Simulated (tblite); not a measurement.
# B2AsH5 (SMILES B[AsH]B): GFN2-xTB

Aim: the vertical electron affinity of B2AsH5 at GFN2-xTB, from 2 runs. 

Program for the calculation: tblite 0.8.0.

16 further runs of the same task are left out: 16 set aside as unsound or not needed.

## Step 1: Starting point

The species is B2AsH5 (8 atoms), meant as a singlet with charge 0. SMILES: `B[AsH]B`. The shape comes from GFN2-xTB, which is rough for such elements, and wasn't checked as a minimum.

Bond lengths: B1–As2 1.936 Å, As2–B3 1.937 Å, B1–H4 1.172 Å, B1–H5 1.173 Å, As2–H6 1.508 Å, B3–H7 1.171 Å, B3–H8 1.173 Å. Angles: B1–As2–B3 95.3°, B1–As2–H6 101.5°, B3–As2–H6 103.0°, As2–B1–H4 119.7°, As2–B1–H5 121.4°, As2–B3–H7 122.5°, As2–B3–H8 118.7°, H4–B1–H5 118.7°, H7–B3–H8 118.6°.

## Step 2: Energy and gradient at GFN2-xTB

start.xyz

```xyz
8

B     -1.345750     0.189430    -0.503590
As    -0.258030     0.024450     1.089140
B      1.334000    -0.563510     0.156460
H     -1.553640    -0.755850    -1.165360
H     -1.881040     1.196560    -0.775850
H      0.044040     1.469210     1.396960
H      2.316300     0.074030     0.124470
H      1.344120    -1.634330    -0.322220
```

script.py

```python
"""GFN2-xTB energy and gradient with ASE"""
import json
import numpy as np
from ase.io import read
from tblite.ase import TBLite
from ase.units import Hartree
from ase.units import Debye

atoms = read("start.xyz")
start = atoms.get_positions()

atoms.calc = TBLite(method="GFN2-xTB", accuracy=0.1, spin_polarization=1.0, verbosity=0)
print(f"Energy: {atoms.get_potential_energy() / Hartree:.6f} Eh")
print(f"Dipole: {np.linalg.norm(atoms.get_dipole_moment()) / Debye:.4f} D")
print("Charges:", np.round(atoms.get_charges(), 4))
print("Forces (eV/angstrom):")
for a, F in zip(atoms, atoms.get_forces()):
    print(f"{a.symbol:<2} {F[0]:11.6f} {F[1]:11.6f} {F[2]:11.6f}")
json.dump(dict(energy=atoms.get_potential_energy(), forces=atoms.get_forces().tolist(), dipole=atoms.get_dipole_moment().tolist(), charges=atoms.get_charges().tolist(),
               symbols=atoms.get_chemical_symbols(), start=start.tolist(), final=atoms.positions.tolist()), open("results.json", "w"))
```

Run with:

```console
$ python script.py
```

What it wrote:

```text
Energy: -7.344528 Eh
Dipole: 0.7694 D
Charges: [ 0.2116 -0.0124  0.212  -0.0991 -0.0914 -0.0312 -0.0928 -0.0968]
Forces (eV/angstrom):
B    -0.010008   -0.009676   -0.005828
As   -0.000269    0.005819   -0.003375
B     0.005191   -0.002594    0.001740
H    -0.016196    0.001411    0.021014
H     0.022881   -0.018328   -0.011981
H     0.005621   -0.000106    0.001103
H     0.007856   -0.003725    0.023649
H    -0.015075    0.027199   -0.026323
```

Wall time 0.94 s (1 thread of Intel Xeon at 2.70GHz, shared host); peak memory 0.087 GiB.

## Step 3: The doublet anion at the same level

start.xyz is that of step 2.

job.py

```python
"""GFN2-xTB energy and gradient"""
import json
import numpy as np
from tblite.interface import Calculator
from tblite.interface import symbols_to_numbers

symbols = list(map(str, np.loadtxt("start.xyz", skiprows=2, usecols=0, dtype=str, ndmin=1)))
numbers = np.array(symbols_to_numbers(symbols))
positions = np.loadtxt("start.xyz", skiprows=2, usecols=(1, 2, 3), ndmin=2) / 0.529177210903

calculator = Calculator("GFN2-xTB", numbers, positions, charge=-1, uhf=1)
calculator.set("accuracy", 0.1)
calculator.add("spin-polarization", 1.0)
sp = calculator.singlepoint()

print(f"total energy: {sp.get('energy') * 627.5095:.8f} kcal/mol")
eps = np.atleast_2d(sp.get("orbital-energies")) * 27.211386
occ = np.atleast_2d(sp.get("orbital-occupations"))
filled = occ.sum(axis=0) if eps.shape[0] == 1 else occ[0]
homo = np.nonzero(filled > 0.5)[0].max()
print(f"HOMO {eps[0, homo]:.4f} eV")
if homo + 1 < eps.shape[1]:
    print(f"LUMO {eps[0, homo + 1]:.4f} eV, gap {eps[0, homo + 1] - eps[0, homo]:.4f} eV")
mu = sp.get("dipole") * 2.541746
print(f"Dipole moment: {np.linalg.norm(mu):.4f} D, components " + " ".join(f"{c:.4f}" for c in mu))
q = sp.get("charges")
g = sp.get("gradient")
print("atom     charge      dE/dx        dE/dy        dE/dz   (Eh/bohr)")
for i, s in enumerate(symbols):
    print(f"{s:<2}{i + 1:<3} {q[i]:9.4f} {g[i, 0]:12.7f} {g[i, 1]:12.7f} {g[i, 2]:12.7f}")
print(f"gradient norm {np.linalg.norm(g):.6f} Eh/bohr")
out = {k: np.asarray(sp.get(k)).tolist() for k in ("energy", "gradient", "charges", "dipole", "orbital-energies", "orbital-occupations")}
out.update(symbols=symbols, positions=(positions * 0.529177210903).tolist())
json.dump(out, open("results.json", "w"))
```

Run with:

```console
$ python job.py
```

What it wrote:

```text
------------------------------------------------------------
  cycle        total energy    energy error   density error
------------------------------------------------------------
      1     -7.281449089317  -7.3483824E+00   3.7698410E-01
      2     -7.407340064298  -1.2589097E-01   2.0550252E-01
      3     -7.299476865369   1.0786320E-01   1.8759524E-01
      4     -7.273779478631   2.5697387E-02   1.7074055E-01
      5     -7.466879712813  -1.9310023E-01   8.2568309E-02
      6     -7.480887896464  -1.4008184E-02   5.1603301E-02
      7     -7.488731016190  -7.8431197E-03   3.2457302E-02
      8     -7.488600320655   1.3069554E-04   3.8254006E-02
      9     -7.490384836688  -1.7845160E-03   2.3728623E-02
     10     -7.491460847399  -1.0760107E-03   3.8134777E-03
     11     -7.491475631291  -1.4783892E-05   3.6989594E-03
     12     -7.491502954352  -2.7323061E-05   1.2493383E-03
     13     -7.491506004169  -3.0498172E-06   3.0228782E-04
     14     -7.491506383103  -3.7893437E-07   7.5641721E-05
     15     -7.491506391853  -8.7499252E-09   2.4406824E-05
     16     -7.491506392340  -4.8721560E-10   5.3573153E-06
     17     -7.491506392361  -2.0510704E-11   2.7276788E-06
     18     -7.491506392367  -6.2883032E-12   6.6556353E-07
------------------------------------------------------------

 total:                                   0.013 sec
total energy: -4700.99143052 kcal/mol
HOMO -0.7850 eV
LUMO -0.1985 eV, gap 0.5865 eV
Dipole moment: 2.7450 D, components 0.8076 0.5011 -2.5752
atom     charge      dE/dx        dE/dy        dE/dz   (Eh/bohr)
B 1      0.1595   -0.0066585   -0.0005736    0.0016948
As2     -0.2633    0.0115029    0.0157666   -0.0312194
B 3      0.1614    0.0041486   -0.0056207    0.0039657
H 4     -0.2276    0.0031853    0.0078442    0.0064552
H 5     -0.2260    0.0027516   -0.0098616    0.0074089
H 6     -0.1513   -0.0037886   -0.0106284    0.0020922
H 7     -0.2263   -0.0099273   -0.0061530    0.0045752
H 8     -0.2264   -0.0012140    0.0092264    0.0050274
gradient norm 0.046277 Eh/bohr
```

It took 0.33 s on 1 thread of Intel Xeon at 2.70GHz, shared host.

## Step 4: Results

At GFN2-xTB:

| quantity | value |
| --- | --- |
| singlet B2AsH5: total energy | -7.34453 Eh |
| singlet B2AsH5: dipole moment | 0.77 D |
| singlet B2AsH5: largest force on an atom | 0.041 eV/Å |
| doublet anion: total energy | -7.49151 Eh |
| doublet anion: HOMO energy (as the program lists it) | -0.78 eV |
| doublet anion: LUMO energy (as the program lists it) | -0.20 eV |
| doublet anion: largest force on an atom | 1.893 eV/Å |
| vertical electron affinity (to the doublet anion) | 3.999 eV |

At fixed nuclei the extra electron is bound by 4.00 eV (386 kJ/mol). A minimal valence basis can't be trusted even for the sign of an electron affinity. No empirical shift is applied, and without it xTB methods put this difference several eV too high. Mulliken charges (singlet B2AsH5) run from -0.10 on H4 to +0.21 on B3.
